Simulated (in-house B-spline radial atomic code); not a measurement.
# Sg⁸²⁺: excited configurations

Aim: the energies of several excited configurations of Sg⁸²⁺ above a reference configuration, each from its own self-consistent run.

Program: in-house B-spline radial atomic code version 1. Level of theory: Dirac-Hartree-Fock, average of configuration, Fermi nucleus, basis-set limit. These are calculated values, not measurements, unless marked.

## Step 1: What is computed

| Property | Result |
| --- | --- |
| element | seaborgium (Z = 106) |
| charge | +82 |
| electrons | 24 |
| configuration | [Ar] 3d6 |
| Hamiltonian | Dirac-Coulomb |
| nucleus | Fermi, rms radius 5.967 fm |

The outer shells:

[Ar] 3d6
```
[Ar] core
3d [↑↓][↑ ][↑ ][↑ ][↑ ]
```

The boxes draw the filling by Hund's rule, which heavy ions in jj coupling don't follow; these runs average over all states of the configuration.

Settings of the run:

```ini
Z = 106
electrons = 24.0
configuration = [Ar] 3d6
hamiltonian = dirac
method = hf
spin_polarised = False
nucleus = fermi
rms_radius = 5.966643181944908
mass_number = 269
atomic_mass = 269.128495
speed_of_light = 137.035999084
```

This reference run was done before. Its total energy is -32850.593401 hartree, and its levels are (the highest eight at most):

```csv
orbital,occupation,energy (eV),<r> (bohr)
2s1/2,2,-39808.9,0.04449
2p1/2,2,-38841.0,0.03511
2p3/2,4,-30786.5,0.04724
3s1/2,2,-14960.7,0.1140
3p1/2,2,-14542.6,0.1057
3p3/2,4,-12457.0,0.1250
3d3/2,2.4,-11914.4,0.1063
3d5/2,3.6,-11522.8,0.1118
```

## Step 2: [Ar] 3d5 5g1

The settings differ from step 1 so:

```diff
@@ -2,3 +2,3 @@
 electrons = 24.0
-configuration = [Ar] 3d6
+configuration = [Ar] 3d5 5g1
 hamiltonian = dirac
```

Launch:

```sh
$ python run_scf.py task.json out
```

task.json lists these runs, among others, and the program works through them in turn.

From the run's result record (rounded, not every field):

```text
{
  "status": "converged",
  "scf [iteration, energy, orbital gradient]": [
    [1, -32477.2225125, 17.0],
    [2, -32559.9937758, 0.687],
    [3, -32560.2597924, 0.32],
    [4, -32560.3180285, 0.15],
    [5, -32560.3342744, 0.0103],
    [6, -32560.3343425, 2.44e-05],
    [7, -32560.3343425, 4.86e-07]
  ],
  "energy [hartree]": {"total": -32560.3343425, "kinetic": 46128.6527876, "nuclear": -81823.2702716, "coulomb": 3460.88196034, "exact_exchange": -326.598818821},
  "breit [hartree]": {"gaunt": 61.38939, "retardation": -5.793525, "frequency_dependence": -1.886857},
  "qed [hartree]": {"self_energy": 64.09662, "uehling": -20.55193, "wichmann_kroll": 1.25347},
  "recoil [hartree]": 0.03935259,
  "total_with_corrections [hartree]": -32461.7878228,
  "orbitals [hartree, bohr; first row names the columns]": [
    ["name", "occ", "eps", "<r>"],
    ["1s1/2", 2.0, -6365.0085, 0.010875],
    ["2s1/2", 2.0, -1469.3712, 0.044472],
    ["2p1/2", 2.0, -1433.933, 0.035097],
    ["2p3/2", 4.0, -1137.6899, 0.047195],
    ["3s1/2", 2.0, -553.90611, 0.11365],
    ["3p1/2", 2.0, -538.72212, 0.10535],
    ["3p3/2", 4.0, -461.51162, 0.12456],
    ["3d3/2", 2.0, -442.43354, 0.10581],
    ["3d5/2", 3.0, -427.8844, 0.11122],
    ["5g7/2", 0.44444, -139.13183, 0.32522],
    ["5g9/2", 0.55556, -138.61205, 0.32732]
  ],
  "sum_r [bohr^k]": {"-1": 772.42, "1": 2.177577, "2": 0.3327364},
  "energy_minus_base [hartree]": 290.259058,
  "energy_minus_base_with_corrections [hartree]": 289.762795
}
```

It took 0.55 s on 1 thread, shared host.

energy_minus_base is the energy less that of the reference run.

## Step 3: Run with [Ne] 3s2 3p5 3d6 7f1

The settings differ from step 2 so:

```diff
@@ -2,3 +2,3 @@
 electrons = 24.0
-configuration = [Ar] 3d5 5g1
+configuration = [Ne] 3s2 3p5 3d6 7f1
 hamiltonian = dirac
```

From the record:

```text
{
  "status": "converged",
  "scf [iteration, energy, orbital gradient]": [
    [1, -32352.5785994, 21.0],
    [2, -32438.8465021, 0.948],
    [3, -32439.1605872, 0.439],
    [4, -32439.2287898, 0.203],
    [5, -32439.2475963, 0.0155],
    [6, -32439.2476857, 3.57e-05],
    [7, -32439.2476857, 5.33e-07]
  ],
  "energy [hartree]": {"total": -32439.2476857, "kinetic": 45901.0966218, "nuclear": -81440.9539783, "coulomb": 3422.54578085, "exact_exchange": -321.9361101},
  "breit [hartree]": {"gaunt": 60.79974, "retardation": -5.728566, "frequency_dependence": -1.835105},
  "qed [hartree]": {"self_energy": 63.90773, "uehling": -20.5187, "wichmann_kroll": 1.250882},
  "recoil [hartree]": 0.03922338,
  "total_with_corrections [hartree]": -32341.3324805,
  "orbitals [hartree, bohr; first row names the columns]": [
    ["name", "occ", "eps", "<r>"],
    ["1s1/2", 2.0, -6367.8991, 0.010873],
    ["2s1/2", 2.0, -1470.7638, 0.044463],
    ["2p1/2", 2.0, -1435.4848, 0.035112],
    ["2p3/2", 4.0, -1138.9957, 0.047231],
    ["3s1/2", 2.0, -554.87363, 0.11369],
    ["3p1/2", 1.6667, -540.19339, 0.10536],
    ["3p3/2", 3.3333, -463.11045, 0.12454],
    ["3d3/2", 2.4, -443.48425, 0.10587],
    ["3d5/2", 3.6, -428.98142, 0.11128],
    ["7f5/2", 0.42857, -72.118239, 0.78902],
    ["7f7/2", 0.57143, -71.72469, 0.79399]
  ],
  "sum_r [bohr^k]": {"-1": 768.8127, "1": 2.634493, "2": 0.9233955},
  "energy_minus_base [hartree]": 411.345715,
  "energy_minus_base_with_corrections [hartree]": 410.218137
}
```

Run time: 0.64 s. Hardware: 1 thread, shared host.

## Step 4: Run with [Ne] 3s2 3p5 3d6 6p1

The settings differ from step 3 so:

```diff
@@ -2,3 +2,3 @@
 electrons = 24.0
-configuration = [Ne] 3s2 3p5 3d6 7f1
+configuration = [Ne] 3s2 3p5 3d6 6p1
 hamiltonian = dirac
```

From the record:

```text
{
  "status": "converged",
  "scf [iteration, energy, orbital gradient]": [
    [1, -32387.9322187, 21.1],
    [2, -32473.87724, 0.963],
    [3, -32474.1989037, 0.446],
    [4, -32474.2686149, 0.206],
    [5, -32474.2877815, 0.0159],
    [6, -32474.2878756, 3.37e-05],
    [7, -32474.2878756, 4.78e-07]
  ],
  "energy [hartree]": {"total": -32474.2878756, "kinetic": 45948.9728662, "nuclear": -81537.7785811, "coulomb": 3436.62915203, "exact_exchange": -322.111312719},
  "breit [hartree]": {"gaunt": 60.90503, "retardation": -5.745143, "frequency_dependence": -1.841079},
  "qed [hartree]": {"self_energy": 63.92723, "uehling": -20.52163, "wichmann_kroll": 1.251118},
  "recoil [hartree]": 0.03921631,
  "total_with_corrections [hartree]": -32376.2731306,
  "orbitals [hartree, bohr; first row names the columns]": [
    ["name", "occ", "eps", "<r>"],
    ["1s1/2", 2.0, -6367.0535, 0.010873],
    ["2s1/2", 2.0, -1470.1001, 0.044465],
    ["2p1/2", 2.0, -1434.7889, 0.035114],
    ["2p3/2", 4.0, -1138.3483, 0.047234],
    ["3s1/2", 2.0, -554.34308, 0.1137],
    ["3p1/2", 1.6667, -539.65711, 0.10537],
    ["3p3/2", 3.3333, -462.59131, 0.12455],
    ["3d3/2", 2.4, -442.94308, 0.10589],
    ["3d5/2", 3.6, -428.44689, 0.1113],
    ["6p1/2", 0.33333, -112.05703, 0.54274],
    ["6p3/2", 0.66667, -104.37226, 0.58374]
  ],
  "sum_r [bohr^k]": {"-1": 769.7262, "1": 2.412884, "2": 0.5794172},
  "energy_minus_base [hartree]": 376.305525,
  "energy_minus_base_with_corrections [hartree]": 375.277487
}
```

It took 0.51 s on 1 thread, shared host.

## Step 5: [Ne] 3s2 3p5 3d6 7p1

The settings differ from step 4 so:

```diff
@@ -2,3 +2,3 @@
 electrons = 24.0
-configuration = [Ne] 3s2 3p5 3d6 6p1
+configuration = [Ne] 3s2 3p5 3d6 7p1
 hamiltonian = dirac
```

From the record:

```text
{
  "status": "converged",
  "scf [iteration, energy, orbital gradient]": [
    [1, -32358.1797331, 21.0],
    [2, -32444.2914567, 0.952],
    [3, -32444.6068282, 0.441],
    [4, -32444.6752843, 0.204],
    [5, -32444.6941483, 0.0156],
    [6, -32444.6942387, 3.47e-05],
    [7, -32444.6942387, 5.09e-07]
  ],
  "energy [hartree]": {"total": -32444.6942387, "kinetic": 45914.142139, "nuclear": -81459.361511, "coulomb": 3422.49820223, "exact_exchange": -321.973068886},
  "breit [hartree]": {"gaunt": 60.85962, "retardation": -5.737623, "frequency_dependence": -1.838925},
  "qed [hartree]": {"self_energy": 63.92009, "uehling": -20.52059, "wichmann_kroll": 1.251033},
  "recoil [hartree]": 0.039192,
  "total_with_corrections [hartree]": -32346.7214468,
  "orbitals [hartree, bohr; first row names the columns]": [
    ["name", "occ", "eps", "<r>"],
    ["1s1/2", 2.0, -6367.7683, 0.010873],
    ["2s1/2", 2.0, -1470.7451, 0.044464],
    ["2p1/2", 2.0, -1435.4463, 0.035113],
    ["2p3/2", 4.0, -1138.9864, 0.047232],
    ["3s1/2", 2.0, -554.91279, 0.11369],
    ["3p1/2", 1.6667, -540.23202, 0.10536],
    ["3p3/2", 3.3333, -463.15054, 0.12454],
    ["3d3/2", 2.4, -443.52001, 0.10587],
    ["3d5/2", 3.6, -429.01908, 0.11128],
    ["7p1/2", 0.33333, -80.485354, 0.7605],
    ["7p3/2", 0.66667, -75.767221, 0.80873]
  ],
  "sum_r [bohr^k]": {"-1": 768.9864, "1": 2.635307, "2": 0.9182684},
  "energy_minus_base [hartree]": 405.899162,
  "energy_minus_base_with_corrections [hartree]": 404.829171
}
```

It took 0.52 s on 1 thread, shared host.

## Step 6: Configuration [Ar] 3d5 6s1

The settings differ from step 5 so:

```diff
@@ -2,3 +2,3 @@
 electrons = 24.0
-configuration = [Ne] 3s2 3p5 3d6 7p1
+configuration = [Ar] 3d5 6s1
 hamiltonian = dirac
```

From the record:

```text
{
  "status": "converged",
  "scf [iteration, energy, orbital gradient]": [
    [1, -32452.4757472, 17.0],
    [2, -32534.992112, 0.687],
    [3, -32535.2630204, 0.32],
    [4, -32535.3222487, 0.15],
    [5, -32535.3387397, 0.0104],
    [6, -32535.3388104, 2.41e-05],
    [7, -32535.3388104, 4.88e-07]
  ],
  "energy [hartree]": {"total": -32535.3388104, "kinetic": 46132.6805205, "nuclear": -81779.6712615, "coulomb": 3438.55297711, "exact_exchange": -326.901046464},
  "breit [hartree]": {"gaunt": 61.48449, "retardation": -5.806997, "frequency_dependence": -1.885243},
  "qed [hartree]": {"self_energy": 64.19937, "uehling": -20.58686, "wichmann_kroll": 1.255411},
  "recoil [hartree]": 0.03928211,
  "total_with_corrections [hartree]": -32436.6393557,
  "orbitals [hartree, bohr; first row names the columns]": [
    ["name", "occ", "eps", "<r>"],
    ["1s1/2", 2.0, -6365.7384, 0.010875],
    ["2s1/2", 2.0, -1470.2994, 0.044473],
    ["2p1/2", 2.0, -1434.7996, 0.0351],
    ["2p3/2", 4.0, -1138.6081, 0.047199],
    ["3s1/2", 2.0, -554.99892, 0.11366],
    ["3p1/2", 2.0, -539.77731, 0.10537],
    ["3p3/2", 4.0, -462.59175, 0.12457],
    ["3d3/2", 2.0, -443.48682, 0.10582],
    ["3d5/2", 3.0, -428.94632, 0.11123],
    ["6s1/2", 1.0, -113.8478, 0.54585]
  ],
  "sum_r [bohr^k]": {"-1": 772.0097, "1": 2.397213, "2": 0.550021},
  "energy_minus_base [hartree]": 315.25459,
  "energy_minus_base_with_corrections [hartree]": 314.911262
}
```

Run time: 0.43 s. Hardware: 1 thread, shared host.

## Step 7: The excitation energies

| net move | configuration | energy above the reference (eV) | with Breit, QED, recoil (eV) | largest <r> (bohr) |
| --- | --- | --- | --- | --- |
| 3d → 5g | [Ar] 3d5 5g1 | 7898.35 | 7884.85 | 0.327 |
| 3d → 6s | [Ar] 3d5 6s1 | 8578.51 | 8569.17 | 0.546 |
| 3p → 6p | [Ne] 3s2 3p5 3d6 6p1 | 10239.8 | 10211.8 | 0.584 |
| 3p → 7p | [Ne] 3s2 3p5 3d6 7p1 | 11045.1 | 11016.0 | 0.809 |
| 3p → 7f | [Ne] 3s2 3p5 3d6 7f1 | 11193.3 | 11162.6 | 0.794 |

Quantum defects of the promoted electron, δ = n − ζ/√(−2ε) with ζ = 83 and ε its orbital energy in hartree:

| promotion | δ |
| --- | --- |
| 3d → 5g | 0.019 |
| 3d → 6s | 0.500 |
| 3p → 6p | 0.324 |
| 3p → 7p | 0.326 |
| 3p → 7f | 0.078 |

**Reading.** The energies run from 7898.35 eV (3d → 5g) to 11193.3 eV (3p → 7f). Of those tabulated, the defect is largest for 6s (0.50) and least for 5g (0.02); at this charge much of the defect is relativistic. Two partly filled shells share a symmetry and can mix in the average, which may lower the energy, for: 3p → 6p; 3p → 7p. These are averages over configurations, without correlation, not spectroscopic levels.
